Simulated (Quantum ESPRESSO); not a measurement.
Input of a Quantum ESPRESSO 7.5 run:

Contents of pw.in:

```
&CONTROL
  calculation = 'scf'
  prefix = 'pwscf'
  outdir = './tmp'
  pseudo_dir = './pseudo'
  tprnfor = .true.
  tstress = .true.
  disk_io = 'nowf'
/
&SYSTEM
  ibrav = 0
  nat = 5
  ntyp = 2
  ecutwfc = 55
  ecutrho = 440
  nbnd = 48
  occupations = 'smearing'
  smearing = 'fd'
  degauss = 0.00367493
/
&ELECTRONS
  conv_thr = 1d-09
  electron_maxstep = 120
  mixing_beta = 0.5
/
ATOMIC_SPECIES
Zr    91.2240 Zr_pbe_v1.uspp.F.UPF
Ir   192.2170 Ir_pbe_v1.2.uspp.F.UPF
CELL_PARAMETERS angstrom
  -1.9796120000    1.9796120000    4.7761018700
   1.9796120000   -1.9796120000    4.7761018700
   1.9796120000    1.9796120000   -4.7761018700
ATOMIC_POSITIONS crystal
Zr     0.0000000000    0.0000000000    0.0000000000
Ir     0.7500000000    0.2500000000    0.5000000000
Ir     0.2500000000    0.7500000000    0.5000000000
Ir     0.3829900000    0.3829900000    0.0000000000
Ir     0.6170100000    0.6170100000    0.0000000000
K_POINTS automatic
9 9 9 0 0 0
```

Potentials or basis: SSSP 1.3 efficiency PBE.

The run is started by

```bash
$ OMP_NUM_THREADS=1 pw.x -in pw.in > pw.out
```

Estimate the band gap on the k mesh.

none (metal or under the smearing width).

Estimate the pressure.

69.2 GPa.

What does it give for the largest force?

4.311 eV/Å.

Forces on the atoms (eV/Å):
```
Zr   0.000  0.000  0.000
Ir   0.000  0.000  0.000
Ir   0.000  0.000  0.000
Ir   0.000  0.000  4.311
Ir   0.000  0.000 -4.311
```

Caveat: the pressure on the cell as given is tens of GPa; forces of over 1 eV/Å show positions far from the minimum, so gaps and moduli don't describe the material at rest. Spin-orbit coupling is left out, which matters for the levels of Ir.

Time and hardware: the PBE single point behind this (5 atoms in its input) needed 3.6 min of wall time on one thread of AMD EPYC 9R14 (Zen 4). The host was shared with other jobs, which can slow a run.
